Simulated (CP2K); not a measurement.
**GFN1-xTB run of C2H5FSi (SMILES C=C(F)[SiH3])**

What is the energy difference between two shapes of C2H5FSi at GFN1-xTB? 

The results are computed with CP2K 2026.2.

1 further run of the same task is left out (set aside as unsound or not needed).

### Step 1. Starting point

The species is C2H5FSi (9 atoms), meant as a singlet with charge 0. SMILES: `C=C(F)[SiH3]`. The coordinates come from a GFN2-xTB relaxation.

Bond lengths: C1–C2 1.322 Å, C2–F3 1.362 Å, C2–Si4 1.896 Å, C1–H5 1.078 Å, C1–H6 1.073 Å, Si4–H7 1.462 Å, Si4–H8 1.463 Å, Si4–H9 1.463 Å. Some angles: C1–C2–F3 117.9°, C1–C2–Si4 128.9°, F3–C2–Si4 113.2°, C2–C1–H5 122.3°, C2–C1–H6 120.1°, C2–Si4–H7 106.9°, C2–Si4–H8 108.0°, C2–Si4–H9 108.0°, H5–C1–H6 117.6°, H7–Si4–H8 111.7°.

### Step 2. A single-point energy at GFN1-xTB

Contents of molecule.xyz:

```xyz
9

C      0.419630     1.229020    -0.908600
C      0.602950     0.241190    -0.049590
F      1.861420     0.040030     0.431190
Si    -0.666530    -0.984550     0.644820
H      1.224760     1.868230    -1.232670
H     -0.558080     1.419970    -1.308330
H     -1.953480    -0.652920     0.036330
H     -0.232480    -2.335160     0.287890
H     -0.698180    -0.825810     2.098950
```

Contents of calc.inp:

```
&GLOBAL
  PROJECT calc
  RUN_TYPE ENERGY
  PRINT_LEVEL MEDIUM
&END

&FORCE_EVAL
  METHOD QS
  &DFT
    &QS
      METHOD XTB
      EPS_DEFAULT 1.0E-10
      &XTB
        GFN_TYPE 1
        CHECK_ATOMIC_CHARGES F
      &END
    &END
    &POISSON
      PERIODIC NONE
      POISSON_SOLVER ANALYTIC
    &END
    &SCF
      SCF_GUESS ATOMIC
      EPS_SCF 1.0E-06
      MAX_SCF 100
      &DIAGONALIZATION
        ALGORITHM STANDARD
      &END
      &MIXING
        METHOD BROYDEN_MIXING
        ALPHA 0.4
        NBUFFER 8
      &END
    &END
    &PRINT
      &MOMENTS
        PERIODIC F
        REFERENCE COM
        MAX_MOMENT 1
      &END
      &MO ON
        ENERGIES T
        OCCUPATION_NUMBERS T
        NDIGITS 6
        &EACH
          QS_SCF 0
        &END
        ADD_LAST NUMERIC
      &END
      &HIRSHFELD OFF
      &END
    &END
  &END
  &SUBSYS
    &CELL
      ABC 11.8 12.2 11.4
      PERIODIC NONE
    &END
    &TOPOLOGY
      COORD_FILE_NAME molecule.xyz
      COORD_FILE_FORMAT XYZ
      &CENTER_COORDINATES
      &END
    &END
  &END
&END
```

On the command line:

```
$ OMP_NUM_THREADS=1 cp2k.psmp -i calc.inp > calc.out 2>&1
```

What it wrote:

```text
CP2K| version string:                                       CP2K version 2026.2
[...]
 GLOBAL| Method name                                                        CP2K
[...]
 GLOBAL| Run type                                                         ENERGY
[...]
                             - Atoms:                                          9
[...]
                             - Spherical basis functions:                     31
[...]
 Number of electrons:                                                         24
[...]
     1 NoMix/Diag. 0.40E+00    0.0     0.38801346       -13.8461680156 -1.38E+01
[...]
    57 Broy./Diag. 0.40E+00    0.0     0.00000019       -13.8881849338  3.27E-07
  *** SCF run converged in    57 steps ***
[...]
 TB_DIPOLE| Moment [Debye]         -1.73777023       0.27126151      -0.65711483
 TB_DIPOLE| Derivative [a.u.]       0.00000000       0.00000000       0.00000000
[...]
 ENERGY| Total FORCE_EVAL ( QS ) energy [hartree]            -13.888184933770560
[...]
```

Run time: 0.32 s. Hardware: 1 thread of Arm Neoverse V2, shared host.

### Step 3. The distorted shape, same level

Contents of molecule.xyz:

```xyz
9

C      0.282397     1.308477    -0.893416
C      0.629553     0.299030    -0.083803
F      1.898651     0.045858     0.420409
Si    -0.793540    -1.018348     0.601319
H      1.288140     1.858635    -1.248574
H     -0.527434     1.365528    -1.377997
H     -2.079341    -0.691234    -0.009867
H     -0.323406    -2.241257     0.151144
H     -0.640520    -0.791587     2.074398
```

Contents of gas.inp:

```
&GLOBAL
    PROJECT gas
    RUN_TYPE ENERGY
    PRINT_LEVEL MEDIUM
&END

&FORCE_EVAL
    METHOD QUICKSTEP
    &DFT
        CHARGE 0
        MULTIPLICITY 1
        &QS
            METHOD XTB
            EPS_DEFAULT 1.0E-10
            &XTB
                GFN_TYPE 1
                CHECK_ATOMIC_CHARGES F
            &END
        &END
        &POISSON
            PERIODIC NONE
            POISSON_SOLVER ANALYTIC
        &END
        &SCF
            SCF_GUESS ATOMIC
            EPS_SCF 1.0E-06
            MAX_SCF 100
            &DIAGONALIZATION
                ALGORITHM STANDARD
            &END
            &MIXING
                METHOD BROYDEN_MIXING
                ALPHA 0.4
                NBUFFER 8
            &END
        &END
        &PRINT
            &MOMENTS
                PERIODIC F
                REFERENCE COM
                MAX_MOMENT 1
            &END
            &MO ON
                ENERGIES T
                OCCUPATION_NUMBERS T
                NDIGITS 6
                &EACH
                    QS_SCF 0
                &END
                ADD_LAST NUMERIC
            &END
            &HIRSHFELD OFF
            &END
        &END
    &END
    &SUBSYS
        &CELL
            ABC [angstrom] 12 12.1 11.5
            PERIODIC NONE
        &END
        &TOPOLOGY
            COORD_FILE_NAME molecule.xyz
            COORD_FILE_FORMAT XYZ
            &CENTER_COORDINATES
            &END
        &END
    &END
&END
```

On the command line:

```
$ OMP_NUM_THREADS=1 cp2k.psmp -i gas.inp > gas.out 2>&1
```

What it wrote:

```text
CP2K| version string:                                       CP2K version 2026.2
[...]
 GLOBAL| Method name                                                        CP2K
[...]
 GLOBAL| Run type                                                         ENERGY
[...]
                             - Atoms:                                          9
[...]
                             - Spherical basis functions:                     31
[...]
 Number of electrons:                                                         24
[...]
     1 NoMix/Diag. 0.40E+00    0.0     0.41035567       -13.8002257941 -1.38E+01
[...]
    47 Broy./Diag. 0.40E+00    0.0     0.00000091       -13.8436440433 -4.30E-07
  *** SCF run converged in    47 steps ***
[...]
 TB_DIPOLE| Moment [Debye]         -2.16881131      -0.19633083      -0.55914092
 TB_DIPOLE| Derivative [a.u.]       0.00000000       0.00000000       0.00000000
[...]
 ENERGY| Total FORCE_EVAL ( QS ) energy [hartree]            -13.843644043318402
[...]
```

It took 0.32 s on 1 thread of Arm Neoverse V2, shared host.

### Step 4. Outcome

Level: GFN1-xTB.

| quantity | value |
| --- | --- |
| first shape: total energy | -13.88818 Eh |
| first shape: dipole moment (from atomic charges alone) | 1.88 D |
| first shape: HOMO energy | -12.25 eV |
| first shape: dispersion energy | -6.51 kJ/mol |
| distorted shape: total energy | -13.84364 Eh |
| distorted shape: dipole moment (from atomic charges alone) | 2.25 D |
| distorted shape: HOMO energy | -11.80 eV |
| distorted shape: dispersion energy | -6.50 kJ/mol |
| energy change with the atoms displaced | 1.212 eV |

What this shows: With the atoms displaced the energy rises by 1.21 eV (117 kJ/mol). The first shape isn't relaxed at this level, so the change isn't measured from a minimum. The dipole (first shape) comes from point charges on the atoms alone, without atomic dipoles, so it is partial. The dipole (distorted shape) comes from point charges on the atoms alone, without atomic dipoles, so it is partial.
